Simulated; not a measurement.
# Ga2Si3: a trial structure relaxed, part 3 of 3

Where does Ga2Si3 go from the start given, A-type sesquioxide type (P-3m1, No. 164)?

DFT r2SCAN, scalar-relativistic, plane waves, PAW. Earlier steps stand in the parts before.

### Step 4. Full relaxation

input.yaml

```yaml
crystal:
  lattice:
    - [3.8038191989, 0.0, 0.0]
    - [-1.9019095994, 3.2942040576, 0.0]
    - [0.0, 0.0, 7.2764692252]
  atoms:
    - { symbol: Ga, position: [0.3333333333, 0.6666666667, 0.1770240678] }
    - { symbol: Ga, position: [0.6666666667, 0.3333333333, 0.8229759322] }
    - { symbol: Si, position: [0.0, 0.0, 0.0] }
    - { symbol: Si, position: [0.3333333333, 0.6666666667, 0.5662845529] }
    - { symbol: Si, position: [0.6666666667, 0.3333333333, 0.4337154471] }
basis:
  ecutwfc: 500
kpoints:
  mp_grid: { grid: [12, 12, 6] }
hamiltonian:
  xc: r2scan
scf:
  occupations: { method: gaussian, width: 0.1 }
output:
  forces: true
  stress: true
  eigenvalues: true
relax:
  adjacent_minimum: "off"
  f_tol: 0.01
  max_steps: 80
  cell: { stress_tol: 0.05 }
```

Command:

```sh
> dft run input.yaml --threads 1 --pin off --max-ram 2560MiB --backend cpu --events-out ev --progress --plain --runs-dir out
```

The program printed:

```text
Warning: RAYON_NUM_THREADS=1 ignored (pool sized by the plan → 1); use --threads N
Engine: dft, aarch64-unknown-linux-gnu
Pseudopotentials: kind: paw
Pseudopotential: Ga, paw, valence charge 13, recommended cutoff 500 eV (meta_gga), Ga.paw
Pseudopotential: Si, paw, valence charge 4, recommended cutoff 500 eV (meta_gga), Si.paw
Functional definition: r2SCAN
  parameter k0 = 0.174
  parameter k1 = 0.065
  parameter a1 = 4.9479
  exchange = r2scan_x(k0 = k0, k1 = k1, a1 = a1)
  correlation = r2scan_c
Crystal: 5 atoms, lattice volume = 91.178 Å³
Basis set: ecut = 500 eV, 2265 PW (Γ), exchange–correlation on 120×120×216 points (64 copies of the dense FFT grid, shifted against one another)
Bands: 24, of which v1, the nominal top of the filled ones, is band 19 counted from 1 (18 counted from 0)
Symmetry: 12 space group operations
Space group: P-3m1 (ITA 164), of the structure as read, at distance tolerance 4.5e-5 Å
k-points: 100 of 864
Non-local potential: Ga, projectors of the file, l = 0: 2, l = 1: 2, l = 2: 3, l = 3: 1
Non-local potential: Si, projectors of the file, l = 0: 2, l = 1: 2, l = 2: 2
PAW form: soft (Blöchl's): semilocal exchange-correlation on the pseudo side does not see the compensation charge
PAW frozen core: Ga, regenerated for the run's functional (the file was generated under x = pbe(κ = 0.804, μ = 0.2195149727645171), c = pbe(β = 0.06672455060314922))
PAW frozen core: Si, regenerated for the run's functional (the file was generated under x = pbe(κ = 0.804, μ = 0.2195149727645171), c = pbe(β = 0.06672455060314922))
PAW one-centre angular grid: Ga, 590 points (default); XC on 160 Gauss nodes
PAW one-centre angular grid: Si, 302 points (default); XC on 160 Gauss nodes
Initial density: superposition of atomic densities (neutral atoms: chi_scale 0, normalization atom), corrected by the library's trained network
Initial wavefunctions: pseudopotential atomic-orbital guess
Functional: x = r2scan, c = r2scan; τ floored in thin density (d = 2e-4 eV/Å³)
SCF iter   1: F=—  HF=-9496.030980 eV  |F-HF|=—  |Δ(HF+E_count)|=         —  Δρ=8.15e-3  dr2=1.42e-1  dr2_τ=1.38e-2  ethr=1.77e-3  ⟨swp⟩=6.2  Hψ=11652  notcnv=0
preconditioner: auto → Kerker (q_TF=auto, 2.358 Å⁻¹)  [metal: Δε(μ)=0.033 eV  Ē_g=13.265 eV  σ=0.100 eV  W_gap=0.18  n_scr=22 (ndim 8)  ℏωp=24.0 eV  f_vac=0.000  D(μ)=1.60/eV (n_scr^D=4)]
SCF iter   2: F=—  HF=-9496.062217 eV  |F-HF|=—  |Δ(HF+E_count)|=   3.12e-2  Δρ=3.43e-3  dr2=5.74e-2  dr2_τ=8.75e-5  ethr=3.73e-4  ⟨swp⟩=2.0  Hψ=5541  notcnv=0  defer=59
SCF iter   3: F=—  HF=-9496.055397 eV  |F-HF|=—  |Δ(HF+E_count)|=   6.82e-3  Δρ=2.47e-3  dr2=2.59e-2  dr2_τ=3.57e-5  ethr=1.51e-4  ⟨swp⟩=1.4  Hψ=3039  notcnv=0  defer=59
SCF iter   4: F=—  HF=-9496.050764 eV  |F-HF|=—  |Δ(HF+E_count)|=   4.63e-3  Δρ=7.74e-4  dr2=1.31e-3  dr2_τ=3.62e-6  ethr=6.81e-5  ⟨swp⟩=2.0  Hψ=2775  notcnv=0  defer=59
SCF iter   5: F=—  HF=-9496.050802 eV  |F-HF|=—  |Δ(HF+E_count)|=   3.73e-5  Δρ=2.48e-4  dr2=2.35e-4  dr2_τ=1.97e-6  ethr=3.45e-6  ⟨swp⟩=3.0  Hψ=4285  notcnv=0  defer=59
SCF iter   6: F=—  HF=-9496.050776 eV  |F-HF|=—  |Δ(HF+E_count)|=   2.55e-5  Δρ=9.73e-5  dr2=1.47e-5  dr2_τ=7.54e-8  ethr=6.18e-7  ⟨swp⟩=3.0  Hψ=4260  notcnv=0  defer=59
SCF iter   7: F=—  HF=-9496.050776 eV  |F-HF|=—  |Δ(HF+E_count)|=   1.52e-7  Δρ=2.00e-5  dr2=3.78e-7  dr2_τ=2.91e-9  ethr=3.88e-8  ⟨swp⟩=2.2  Hψ=3488  notcnv=0  defer=58
SCF iter   8: F=-9496.050776 eV  HF=-9496.050776 eV  |F-HF|=1.10e-8  |Δ(HF+E_count)|=   1.10e-7  Δρ=4.55e-6  dr2=1.65e-8  dr2_τ=1.23e-10  ethr=2.63e-10  ⟨swp⟩=8.1  Hψ=11340  notcnv=0
SCF 1 converged in 8 iterations: F = -9496.050776 eV  dr2 = 1.65e-8
relax step   1: F+E_penalty+E_count = -9496.05077647 eV  Δ(F+E_penalty+E_count) = +0.000e0 eV  max|allowed force component| = 7.519e-2 eV/Å  Δτ_max = 0.0000 Å  P = -0.269 GPa  Ω = 91.178 Å³  (8 SCF iters, dr2 threshold 1.00e-7 eV, accepted)
Crystal: 5 atoms, lattice volume = 91.063 Å³
Basis set: ecut = 500 eV, 2259 PW (Γ), exchange–correlation on 120×120×216 points (64 copies of the dense FFT grid, shifted against one another)
Initial density: handed on by an earlier stage of this run
Initial wavefunctions: those handed on with the density
iter 1 solved again at ethr=1.01e-6 eV; its pass at ethr=3.10e-3 eV (dr2=3.85e-4 eV) is discarded
SCF iter   1: F=—  HF=-9496.050036 eV  |F-HF|=—  |Δ(HF+E_count)|=         —  Δρ=6.82e-4  dr2=3.85e-4  dr2_τ=8.72e-4  ethr=1.01e-6  ⟨swp⟩=2.9  Hψ=13379  notcnv=0
preconditioner: auto → Kerker (q_TF=auto, 2.358 Å⁻¹)  [metal: Δε(μ)=0.012 eV  Ē_g=13.056 eV  σ=0.100 eV  W_gap=0.07  n_scr=22 (ndim 8)  ℏωp=24.0 eV  f_vac=0.000  D(μ)=1.62/eV (n_scr^D=4)]
SCF iter   2: F=—  HF=-9496.051835 eV  |F-HF|=—  |Δ(HF+E_count)|=   1.80e-3  Δρ=4.52e-4  dr2=1.23e-4  dr2_τ=3.86e-7  ethr=1.01e-6  ⟨swp⟩=2.0  Hψ=4210  notcnv=0
SCF iter   3: F=—  HF=-9496.051833 eV  |F-HF|=—  |Δ(HF+E_count)|=   2.05e-6  Δρ=1.85e-4  dr2=3.64e-5  dr2_τ=7.58e-8  ethr=3.24e-7  ⟨swp⟩=1.0  Hψ=2417  notcnv=0
SCF iter   4: F=—  HF=-9496.051832 eV  |F-HF|=—  |Δ(HF+E_count)|=   7.90e-7  Δρ=3.64e-5  dr2=3.44e-6  dr2_τ=1.10e-8  ethr=9.57e-8  ⟨swp⟩=2.0  Hψ=3094  notcnv=0
SCF iter   5: F=—  HF=-9496.051832 eV  |F-HF|=—  |Δ(HF+E_count)|=   2.12e-7  Δρ=2.46e-5  dr2=9.14e-7  dr2_τ=6.73e-9  ethr=9.06e-9  ⟨swp⟩=2.1  Hψ=4217  notcnv=0
SCF iter   6: F=-9496.051832 eV  HF=-9496.051832 eV  |F-HF|=6.04e-8  |Δ(HF+E_count)|=   4.16e-7  Δρ=9.91e-6  dr2=1.71e-7  dr2_τ=5.28e-10  ethr=1.02e-9  ⟨swp⟩=5.4  Hψ=10912  notcnv=0
SCF 2 converged in 6 iterations: F = -9496.051832 eV  dr2 = 1.71e-7
relax step   2: F+E_penalty+E_count = -9496.05183202 eV  Δ(F+E_penalty+E_count) = -1.056e-3 eV  max|allowed force component| = 3.893e-2 eV/Å  Δτ_max = 0.0091 Å  P = -0.070 GPa  Ω = 91.063 Å³  energy of the carried Pulay correction = +2.318e-5 eV  (6 SCF iters, dr2 threshold 3.88e-7 eV, accepted)
Crystal: 5 atoms, lattice volume = 91.031 Å³
iter 1 solved again at ethr=1.86e-7 eV; its pass at ethr=3.10e-3 eV (dr2=7.05e-5 eV) is discarded
SCF iter   1: F=—  HF=-9496.051956 eV  |F-HF|=—  |Δ(HF+E_count)|=         —  Δρ=2.09e-4  dr2=6.98e-5  dr2_τ=4.95e-5  ethr=1.86e-7  ⟨swp⟩=2.0  Hψ=11774  notcnv=0
preconditioner: auto → Kerker (q_TF=auto, 2.359 Å⁻¹)  [metal: Δε(μ)=0.005 eV  Ē_g=13.064 eV  σ=0.100 eV  W_gap=0.03  n_scr=22 (ndim 8)  ℏωp=24.0 eV  f_vac=0.000  D(μ)=1.63/eV (n_scr^D=4)]
SCF iter   2: F=—  HF=-9496.052056 eV  |F-HF|=—  |Δ(HF+E_count)|=   9.96e-5  Δρ=1.39e-4  dr2=2.29e-5  dr2_τ=4.80e-8  ethr=1.84e-7  ⟨swp⟩=2.0  Hψ=3317  notcnv=0
SCF iter   3: F=—  HF=-9496.052055 eV  |F-HF|=—  |Δ(HF+E_count)|=   1.08e-6  Δρ=2.66e-5  dr2=1.68e-6  dr2_τ=1.84e-8  ethr=6.02e-8  ⟨swp⟩=2.0  Hψ=2835  notcnv=0
SCF iter   4: F=—  HF=-9496.052055 eV  |F-HF|=—  |Δ(HF+E_count)|=   2.07e-8  Δρ=1.39e-5  dr2=3.37e-7  dr2_τ=7.61e-10  ethr=4.43e-9  ⟨swp⟩=2.1  Hψ=2876  notcnv=0
SCF iter   5: F=-9496.052055 eV  HF=-9496.052055 eV  |F-HF|=7.70e-8  |Δ(HF+E_count)|=   1.63e-8  Δρ=7.06e-6  dr2=6.40e-8  dr2_τ=3.04e-10  ethr=2.49e-10  ⟨swp⟩=4.5  Hψ=8934  notcnv=0
SCF 3 converged in 5 iterations: F = -9496.052055 eV  dr2 = 6.40e-8
relax step   3: F+E_penalty+E_count = -9496.05205495 eV  Δ(F+E_penalty+E_count) = -2.229e-4 eV  max|allowed force component| = 2.014e-2 eV/Å  Δτ_max = 0.0032 Å  P = +0.028 GPa  Ω = 91.031 Å³  energy of the carried Pulay correction = +2.963e-5 eV  (5 SCF iters, dr2 threshold 9.47e-8 eV, accepted)
Crystal: 5 atoms, lattice volume = 91.168 Å³
iter 1 solved again at ethr=4.74e-7 eV; its pass at ethr=3.10e-3 eV (dr2=1.80e-4 eV) is discarded
SCF iter   1: F=—  HF=-9496.051758 eV  |F-HF|=—  |Δ(HF+E_count)|=         —  Δρ=3.41e-4  dr2=1.74e-4  dr2_τ=1.76e-4  ethr=4.74e-7  ⟨swp⟩=2.3  Hψ=12363  notcnv=0
preconditioner: auto → Kerker (q_TF=auto, 2.358 Å⁻¹)  [metal: Δε(μ)=0.011 eV  Ē_g=13.061 eV  σ=0.100 eV  W_gap=0.06  n_scr=22 (ndim 8)  ℏωp=24.0 eV  f_vac=0.000  D(μ)=1.66/eV (n_scr^D=4)]
SCF iter   2: F=—  HF=-9496.052167 eV  |F-HF|=—  |Δ(HF+E_count)|=   4.09e-4  Δρ=2.20e-4  dr2=4.82e-5  dr2_τ=1.53e-7  ethr=4.57e-7  ⟨swp⟩=2.5  Hψ=3981  notcnv=0
SCF iter   3: F=—  HF=-9496.052167 eV  |F-HF|=—  |Δ(HF+E_count)|=   6.55e-7  Δρ=6.81e-5  dr2=7.92e-6  dr2_τ=4.05e-8  ethr=1.27e-7  ⟨swp⟩=1.5  Hψ=2503  notcnv=0
SCF iter   4: F=—  HF=-9496.052164 eV  |F-HF|=—  |Δ(HF+E_count)|=   3.19e-6  Δρ=2.22e-5  dr2=7.14e-7  dr2_τ=3.97e-9  ethr=2.09e-8  ⟨swp⟩=3.0  Hψ=4320  notcnv=0
SCF iter   5: F=—  HF=-9496.052164 eV  |F-HF|=—  |Δ(HF+E_count)|=   1.02e-7  Δρ=1.26e-5  dr2=2.48e-7  dr2_τ=1.04e-9  ethr=1.88e-9  ⟨swp⟩=2.1  Hψ=3874  notcnv=0
SCF iter   6: F=—  HF=-9496.052164 eV  |F-HF|=—  |Δ(HF+E_count)|=   2.31e-8  Δρ=4.69e-6  dr2=4.24e-8  dr2_τ=9.46e-11  ethr=6.53e-10  ⟨swp⟩=2.0  Hψ=4285  notcnv=0
SCF iter   7: F=-9496.052164 eV  HF=-9496.052164 eV  |F-HF|=2.11e-10  |Δ(HF+E_count)|=  8.55e-10  Δρ=1.18e-6  dr2=2.49e-9  dr2_τ=3.89e-11  ethr=6.67e-11  ⟨swp⟩=4.0  Hψ=7552  notcnv=0
SCF 4 converged in 7 iterations: F = -9496.052164 eV  dr2 = 2.49e-9
relax step   4: F+E_penalty+E_count = -9496.05216407 eV  Δ(F+E_penalty+E_count) = -1.091e-4 eV  max|allowed force component| = 3.043e-3 eV/Å  Δτ_max = 0.0049 Å  P = +0.019 GPa  Ω = 91.168 Å³  energy of the carried Pulay correction = +2.067e-6 eV  (7 SCF iters, dr2 threshold 2.53e-8 eV, accepted)
Initial wavefunctions: pseudopotential atomic-orbital guess (no wavefunctions were taken with the density)
iter 1 solved again at ethr=5.59e-7 eV; its pass at ethr=3.10e-3 eV (dr2=2.12e-4 eV) is discarded
SCF iter   1: F=—  HF=-9496.052153 eV  |F-HF|=—  |Δ(HF+E_count)|=         —  Δρ=2.33e-5  dr2=1.62e-8  dr2_τ=1.05e-9  ethr=5.59e-7  ⟨swp⟩=2.6  Hψ=16879  notcnv=0
eigensolver tolerance schedule: the retry pair's looser diagonalisation over-reported the residual by 13090.52 of it (diagonalisation noise at an unbounded share of the residual, at the tolerance the schedule requests for it); recorded, not acted on — ethr = c·dr2/N_el stays at c = 1.0e-1
preconditioner: auto → Kerker (q_TF=auto, 2.358 Å⁻¹)  [metal: Δε(μ)=0.001 eV  Ē_g=13.061 eV  σ=0.100 eV  W_gap=0.00  n_scr=22 (ndim 8)  ℏωp=24.0 eV  f_vac=0.000  D(μ)=1.65/eV (n_scr^D=4)]
SCF iter   2: F=—  HF=-9496.052159 eV  |F-HF|=—  |Δ(HF+E_count)|=   5.35e-6  Δρ=1.19e-5  dr2=5.67e-9  dr2_τ=1.42e-8  ethr=4.27e-11  ⟨swp⟩=3.0  Hψ=6074  notcnv=0
SCF iter   3: F=—  HF=-9496.052160 eV  |F-HF|=—  |Δ(HF+E_count)|=   7.72e-7  Δρ=7.60e-6  dr2=2.02e-9  dr2_τ=5.91e-9  ethr=1.49e-11  ⟨swp⟩=2.0  Hψ=4245  notcnv=0
SCF iter   4: F=—  HF=-9496.052160 eV  |F-HF|=—  |Δ(HF+E_count)|=   5.60e-7  Δρ=5.95e-7  dr2=3.45e-10  dr2_τ=1.19e-11  ethr=5.32e-12  ⟨swp⟩=2.0  Hψ=4304  notcnv=0
SCF iter   5: F=—  HF=-9496.052160 eV  |F-HF|=—  |Δ(HF+E_count)|=  3.00e-10  Δρ=2.39e-7  dr2=8.44e-11  dr2_τ=2.54e-12  ethr=1.00e-12  ⟨swp⟩=2.0  Hψ=4241  notcnv=0
SCF iter   6: F=-9496.052160 eV  HF=-9496.052160 eV  |F-HF|=3.64e-12  |Δ(HF+E_count)|=  2.09e-10  Δρ=5.31e-8  dr2=4.75e-12  dr2_τ=2.70e-14  ethr=1.00e-12  ⟨swp⟩=4.1  Hψ=7740  notcnv=0
SCF 5 converged in 6 iterations: F = -9496.052160 eV  dr2 = 4.75e-12
relax step   5: F+E_penalty+E_count = -9496.05216018 eV  Δ(F+E_penalty+E_count) = +3.889e-6 eV  max|allowed force component| = 3.029e-3 eV/Å  Δτ_max = 0.0000 Å  P = +0.019 GPa  Ω = 91.168 Å³  stress off target by 2.34e-2 GPa  SCF on the basis re-selected at this cell (its energy is not comparable with the rows above)  (6 SCF iters)
basis re-selected at this cell: Δ(F+E_penalty+E_count) = +3.889e-6 eV, ΔP = +0.000 GPa vs the last step (what re-selecting the basis moved, of the pressure what is left beyond the Pulay correction that the steps carried, after the strain that the cell walked since its last selection, with what the two solves' SCF thresholds leave and, on support functions, any second-order correction that the steps lacked; it is no measure of the basis error at this ecutwfc). This SCF's stress stands 2.34e-2 GPa from its target on what of the cell is left free (relax.cell.stress_tol is 5.00e-2 GPa) and its largest allowed force component is 3.03e-3 eV/Å (relax.f_tol is 1.00e-2 eV/Å): within both
SCF converged after 6 iterations
Free energy (F): -9496.052160 eV
Harris-Foulkes:  -9496.052160 eV  (|F-HF|=3.64e-12)
Internal energy: -9496.043892 eV  (E = F + TS)
E sigma→0 (E₀):  -9496.048026 eV
Entropy (-TS):   -0.008269 eV (-1.654 meV/atom)
Fermi energy:    8.573762 eV
--- Per-component energies (eV) ---
  E_band       = -79.767802
  E_kinetic    = 349.332271
  E_local      = -4465.258109  (includes V_loc(G=0)·N_el)
  E_nonlocal   = 924.682477
  E_hartree    = 2107.764026
  E_xc         = -279.306592
  E_vxc        = -268.919710  (∫ρ·V_xc dr)
  E_paw        = -5560.305091  (= ΣΔE_a)
  E_vpaw       = -847.674161  (= ΣTr[D̂ρ^β])
  E_aug_tail   = -0.000072  (compensation charges beyond the density's cutoff)
  E_vtau       = 12.541454  (kinetic-family band-sum trace: ∫τ·v_τ [+ j·A + Jᵃ·Aᵃ] dr)
  E_ewald      = -2571.417363
  E_core_change = -1.535439  (= ΣΔE_core)
  E_smearing   = -0.008269  (= −TS)
  E_closure    = 0.000000  (closes the sum)
  Σ components = -9496.052160   (vs F -9496.052160, Δ=0.00e0)
--- Forces (eV/Å), atoms counted from 1 ---
  atom   1  Ga     0.00000000    -0.00000000     0.00233499
  atom   2  Ga     0.00000000     0.00000000    -0.00233499
  atom   3  Si    -0.00000000    -0.00000000     0.00000000
  atom   4  Si    -0.00000000     0.00000000    -0.00302883
  atom   5  Si     0.00000000     0.00000000     0.00302883
  max |Σ_I F_I| component: 6.01e-17 eV/Å
--- Stress (GPa, compression-positive) ---
        0.017347      -0.000000       0.000000
        0.000000       0.017347      -0.000000
        0.000000       0.000000       0.023354
  P = ⅓ Tr σ = 0.0193 GPa (0.193 kbar)
--- Band table (eV; the first three rows and the last of 100) ---
  k-point 0: bands = ["-6.9016", "-6.9016", "-6.8959", "-6.8849", "-6.8849", "-6.8837", "-6.8387", "-6.8387", "-6.7983", "-6.7983", "-4.5113", "-2.3774", "-0.1969", "6.6273", "7.1690", "7.1690", "7.5146", "9.2085", "9.2085", "9.7405", "11.4419", "11.4419", "11.6301", "11.6301"]
  k-point 1: bands = ["-6.9019", "-6.9019", "-6.9009", "-6.8845", "-6.8845", "-6.8779", "-6.8388", "-6.8388", "-6.7983", "-6.7983", "-4.4520", "-2.6429", "0.2368", "5.3752", "7.1771", "7.1771", "8.7330", "9.2391", "9.2391", "9.8018", "11.3614", "11.3614", "11.4270", "11.4270"]
  k-point 2: bands = ["-6.9066", "-6.9025", "-6.9025", "-6.8839", "-6.8839", "-6.8707", "-6.8388", "-6.8388", "-6.7983", "-6.7983", "-4.2968", "-3.0940", "1.2122", "3.8543", "7.1934", "7.1934", "9.3094", "9.3094", "9.5461", "10.4434", "11.0179", "11.0179", "11.3213", "11.3213"]
  k-point 99: bands = ["-6.9828", "-6.9110", "-6.9110", "-6.8594", "-6.8594", "-6.8583", "-6.8340", "-6.8044", "-6.8044", "-6.8027", "-0.4869", "-0.4869", "0.7598", "1.7380", "1.7380", "3.0829", "6.4762", "6.4762", "7.0077", "7.5898", "7.5898", "9.8775", "14.5843", "14.5843"]
--- Relaxed structure (4 steps of the walk, 4 accepted, 1 SCFs on fresh bases) ---
  F+E_penalty+E_count = -9496.05216018 eV   max|allowed force component| = 3.029e-3 eV/Å   (the final SCF, on the basis selected at the relaxed cell)
  cell:  # Å, volume = 91.1679 Å³
    - [3.8015152616597327, -2.885003069483965e-11, -1.203347012038985e-19]
    - [-1.9007576308048815, 3.292208789486001, 6.016735060194737e-20]
    - [-2.301927889458316e-19, 1.749433465961959e-30, 7.284467734432677]
  atoms:
    - { symbol: Ga, position: [0.33333333333333337, 0.6666666666666667, 0.17491327941074117] }
    - { symbol: Ga, position: [0.6666666666666667, 0.3333333333333333, 0.8250867205892589] }
    - { symbol: Si, position: [-6.986782743977199e-35, -6.041300339621161e-35, -9.526760061489381e-20] }
    - { symbol: Si, position: [0.33333333333333337, 0.6666666666666667, 0.5651807225667822] }
    - { symbol: Si, position: [0.6666666666666667, 0.3333333333333333, 0.4348192774332178] }
```

Wall time 2.9 min (1 thread of Arm Neoverse V1, shared host); peak memory 0.72 GiB.

The steps of the relaxation:

```csv
step,energy from step 1 (eV/cell),largest force component (eV/Å),pressure (GPa),volume (Å³)
1,0.0000,0.0752,-0.27,91.18
2,-0.0011,0.0389,-0.07,91.06
3,-0.0013,0.0201,0.03,91.03
4,-0.0014,0.0030,0.02,91.17
5,-0.0014,0.0030,0.02,91.17
```

Step 1 is the start. Step 5 repeats the geometry before it on a plane-wave basis chosen anew for that cell, so its energy need not be comparable with the rows above.

|  | before | after | change |
| --- | --- | --- | --- |
| a (Å) | 3.804 | 3.802 | -0.1 % |
| b (Å) | 3.804 | 3.802 | -0.1 % |
| c (Å) | 7.276 | 7.284 | +0.1 % |
| volume (Å³/atom) | 18.24 | 18.23 | 0.0 % |
| shortest distance (Å) | 2.399 | 2.391 | -0.3 % |
| space group (0.01 Å) | P-3m1 | P-3m1 | same |

Forces and stress were held to the start's 12 operations: a distortion of lower symmetry was not tested.

### Step 5. Results

This closing draws on all 3 parts. Changes of volume or cell count from the first structure of part 1.

Formation energies count from the elements, computed with the same settings in runs not shown here.

| quantity | value |
| --- | --- |
| cell | a = 3.802 Å, b = 3.802 Å, c = 7.284 Å, α = 90.00°, β = 90.00°, γ = 120.00° |
| space group | P-3m1 (No. 164) |
| volume | 18.23 Å³/atom |
| gap on the mesh | none (metal) |
| formation energy from the elements | +0.337 eV/atom |

**Reading.** The space group stayed P-3m1, and from the first guess the volume went from 15.61 to 18.23 Å³/atom. The formation energy of +0.34 eV/atom is positive, so the elements lie lower than this structure; another structure of the compound can lie lower.
